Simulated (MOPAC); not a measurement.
# PM7-HH run of [C11H11Co]2+ (SMILES [cH]12->[Co+3]3456789%10(<-[cH]1[cH]->3[cH]->4[cH]->5[cH]->62)<-[cH]1[cH]->7[cH]->8[cH-]->9[cH]->%101)

Aim: the energy difference between two shapes of [C11H11Co]2+ at PM7-HH, from 2 runs. 

The results are computed with MOPAC 23.2.5.

5 further runs of the same task are left out: 5 set aside as unsound or not needed.

## Step 1: The structure to begin with

[C11H11Co]2+ has 23 atoms, charge +2, and is taken as a singlet. SMILES: `[cH]12->[Co+3]3456789%10(<-[cH]1[cH]->3[cH]->4[cH]->5[cH]->62)<-[cH]1[cH]->7[cH]->8[cH-]->9[cH]->%101`. Geometry: a GFN2-xTB relaxation, a rough one for these elements and not checked as a minimum. This is one conformer, not always the lowest.

Some bond lengths: Co1–C2 2.048 Å, Co1–C3 2.048 Å, C2–C3 1.424 Å, Co1–C4 2.047 Å, C3–C4 1.425 Å, Co1–C5 2.048 Å, C4–C5 1.425 Å, Co1–C6 2.048 Å, C2–C6 1.424 Å, C5–C6 1.425 Å, C12–C13 1.411 Å, Co1–C14 2.161 Å, C13–C14 1.411 Å, Co1–C15 2.159 Å, C14–C15 1.411 Å, Co1–C16 2.158 Å. Some angles: Co1–C2–C3 69.6°, Co1–C2–C6 69.7°, C3–C2–C6 108.0°, C2–Co1–C3 40.7°, C2–Co1–C4 68.5°, C2–Co1–C5 68.5°, C2–Co1–C6 40.7°, C2–Co1–C14 112.8°, C2–Co1–C15 140.6°, C2–Co1–C16 174.5°.

## Step 2: The response to a field at PM7-HH

Input file calc.mop:

```
PM7-HH CHARGE=2 1SCF STATIC AUX(PRECISION=6) T=10M THREADS=1
C11H11Co polarizability
[cH]12->[Co+3]3456789%10(<-[cH]1[cH]->3[cH]->4[cH]->5[cH]->62)<-[cH]1[cH]->7[cH]->8[cH-]->9[cH]->%101
Co    -0.001140     0.000020     0.135890
C      1.201950     0.104390     1.789960
C      0.469330    -1.117110     1.786030
C     -0.918970    -0.797870     1.782470
C     -1.044370     0.621140     1.784900
C      0.266620     1.178730     1.789490
H      2.277570     0.198900     1.860820
H      0.890710    -2.111510     1.853720
H     -1.732570    -1.508500     1.846490
H     -1.970720     1.176740     1.852110
H      0.508410     2.231330     1.859520
C      0.485030     1.328330    -1.498780
C      1.393030     0.248840    -1.497390
C      0.912550    -1.077550    -1.499030
C     -0.476290    -1.324500    -1.501050
C     -1.384520    -0.244800    -1.501670
C     -0.904020     1.081230    -1.500660
H      0.854400     2.345760    -1.556490
H      2.458810     0.438590    -1.553810
H      1.609960    -1.905380    -1.555820
H     -0.844700    -2.342400    -1.558350
H     -2.450350    -0.434090    -1.559550
H     -1.600710     1.909710    -1.558770
```

Run with:

```sh
$ mopac calc.mop
```

calc.out:

```text
MOPAC v23.2.5
PM7-HH CALCULATION RESULTS
[...]
           Empirical Formula: C11 H11 Co  =    23 atoms
      MOLECULAR POINT GROUP   :   C1
[...]
     SCF FIELD WAS ACHIEVED
[...]
          FINAL HEAT OF FORMATION =        465.94034 KCAL/MOL =    1949.49438 KJ/MOL
          COSMO AREA              =        183.55 SQUARE ANGSTROMS
          COSMO VOLUME            =        201.25 CUBIC ANGSTROMS
          IONIZATION POTENTIAL    =         19.999177 EV
          HOMO LUMO ENERGIES (EV) =        -19.999-10.107
          NO. OF FILLED LEVELS    =         31
          MOLECULAR WEIGHT        =        202.1411         POINT GROUP:  C1
[...]
              NET ATOMIC CHARGES AND DIPOLE CONTRIBUTIONS
  ATOM NO.   TYPE          CHARGE      No. of ELECS.   s-Pop       p-Pop       d-Pop
    1         Co           0.961011        8.0390     0.68155     0.31600     7.04144
    2          C          -0.191407        4.1914     1.09005     3.10136
    3          C          -0.191489        4.1915     1.09008     3.10141
    4          C          -0.191754        4.1918     1.09006     3.10169
    5          C          -0.191180        4.1912     1.09017     3.10101
    6          C          -0.191134        4.1911     1.09022     3.10092
    7          H           0.263553        0.7364     0.73645
    8          H           0.263577        0.7364     0.73642
    9          H           0.263573        0.7364     0.73643
   10          H           0.263704        0.7363     0.73630
   11          H           0.263581        0.7364     0.73642
   12          C          -0.155263        4.1553     1.09008     3.06518
[...]
 DIPOLE           X         Y         Z       TOTAL
 POINT-CHG.     0.006     0.004    -1.512     1.512
 HYBRID         0.004     0.001    -0.350     0.350
 SUM            0.010     0.005    -1.862     1.862
[...]
          CARTESIAN COORDINATES
    NO.       ATOM         X         Y         Z
     1        Co       -0.1005    0.0001   -0.0005
     2         C       -1.7503    0.0668    1.2112
     3         C       -1.7507   -1.1297    0.4385
     4         C       -1.7515   -0.7647   -0.9384
     5         C       -1.7522    0.6577   -1.0167
     6         C       -1.7515    1.1716    0.3120
     7         H       -1.8172    0.1257    2.2896
     8         H       -1.8183   -2.1375    0.8270
     9         H       -1.8193   -1.4479   -1.7749
    10         H       -1.8219    1.2438   -1.9239
    11         H       -1.8191    2.2157    0.5888
[...]
 * JOB ENDED NORMALLY *
[...]
```

It took 0.34 s on 1 thread of Arm Neoverse N1, shared host.

## Step 3: The distorted shape at the same level

Input file calc.mop:

```
STATIC CHARGE=2 1SCF PM7-HH THREADS=1 AUX(PRECISION=6)
[CoCp(C6H6)]2+, PM7-HH
[cH]12->[Co+3]3456789%10(<-[cH]1[cH]->3[cH]->4[cH]->5[cH]->62)<-[cH]1[cH]->7[cH]->8[cH-]->9[cH]->%101
Co    -0.014929     0.011696     0.065342
C      1.207138     0.074612     1.849557
C      0.519460    -1.161383     1.821687
C     -0.936873    -0.727290     1.747942
C     -1.084105     0.610646     1.751684
C      0.225779     1.095468     1.782651
H      2.258561     0.143945     1.905618
H      0.864079    -2.104510     1.849883
H     -1.758919    -1.440660     1.859639
H     -1.891485     1.128458     1.871876
H      0.533389     2.259837     1.942919
C      0.484861     1.356690    -1.526805
C      1.430228     0.244705    -1.444775
C      0.942304    -1.080706    -1.518779
C     -0.471760    -1.357164    -1.555118
C     -1.431922    -0.253912    -1.506197
C     -0.837261     1.105000    -1.505859
H      0.829636     2.382397    -1.448332
H      2.400753     0.402024    -1.611849
H      1.652644    -1.960104    -1.602872
H     -0.798311    -2.347066    -1.471040
H     -2.441742    -0.439520    -1.583277
H     -1.531033     1.893098    -1.505403
```

Run with:

```sh
$ mopac calc.mop
```

calc.out:

```text
MOPAC v23.2.5
PM7-HH CALCULATION RESULTS
[...]
           Empirical Formula: C11 H11 Co  =    23 atoms
      MOLECULAR POINT GROUP   :   C1
[...]
     SCF FIELD WAS ACHIEVED
[...]
          FINAL HEAT OF FORMATION =        508.52708 KCAL/MOL =    2127.67729 KJ/MOL
          COSMO AREA              =        185.24 SQUARE ANGSTROMS
          COSMO VOLUME            =        203.51 CUBIC ANGSTROMS
          IONIZATION POTENTIAL    =         19.673914 EV
          HOMO LUMO ENERGIES (EV) =        -19.674-10.331
          NO. OF FILLED LEVELS    =         31
          MOLECULAR WEIGHT        =        202.1411         POINT GROUP:  C1
[...]
              NET ATOMIC CHARGES AND DIPOLE CONTRIBUTIONS
  ATOM NO.   TYPE          CHARGE      No. of ELECS.   s-Pop       p-Pop       d-Pop
    1         Co           0.976517        8.0235     0.68063     0.31242     7.03044
    2          C          -0.129617        4.1296     1.09435     3.03527
    3          C          -0.126185        4.1262     1.10640     3.01978
    4          C          -0.258163        4.2582     1.09151     3.16665
    5          C          -0.136805        4.1368     1.04938     3.08743
    6          C          -0.291415        4.2914     1.09911     3.19231
    7          H           0.247611        0.7524     0.75239
    8          H           0.229084        0.7709     0.77092
    9          H           0.267916        0.7321     0.73208
   10          H           0.234013        0.7660     0.76599
   11          H           0.310466        0.6895     0.68953
   12          C          -0.087547        4.0875     1.08950     2.99805
[...]
 DIPOLE           X         Y         Z       TOTAL
 POINT-CHG.     0.488     0.057    -1.345     1.432
 HYBRID        -0.069    -0.071    -0.079     0.126
 SUM            0.419    -0.013    -1.423     1.484
[...]
          CARTESIAN COORDINATES
    NO.       ATOM         X         Y         Z
     1        Co       -0.0514    0.0191    0.0061
     2         C       -1.8311   -1.0216    0.6621
     3         C       -1.8135   -1.0133   -0.7525
     4         C       -1.7418    0.4723   -1.0730
     5         C       -1.7374    1.2449    0.0292
     6         C       -1.7608    0.3298    1.0845
     7         H       -1.8832   -1.9101    1.2290
     8         H       -1.8467   -1.7690   -1.4134
     9         H       -1.8608    0.8499   -2.0929
    10         H       -1.8569    2.2019    0.0957
    11         H       -1.9125    0.6202    2.2545
[...]
 * JOB ENDED NORMALLY *
[...]
```

It took 0.37 s on 1 thread of Arm Neoverse N1, shared host.

## Step 4: Summary of results

At PM7-HH:

| quantity | value |
| --- | --- |
| first shape: HOMO energy | -20.00 eV |
| first shape: LUMO energy | -10.11 eV |
| first shape: HOMO–LUMO gap | 9.89 eV |
| first shape: heat of formation | 465.9 kcal/mol |
| distorted shape: HOMO energy | -19.67 eV |
| distorted shape: LUMO energy | -10.33 eV |
| distorted shape: HOMO–LUMO gap | 9.34 eV |
| distorted shape: heat of formation | 508.5 kcal/mol |
| energy change with the atoms displaced | 1.847 eV |

What this shows: With the atoms displaced the energy rises by 1.85 eV (43 kcal/mol). The first shape isn't relaxed at this level, so the change isn't measured from a minimum.
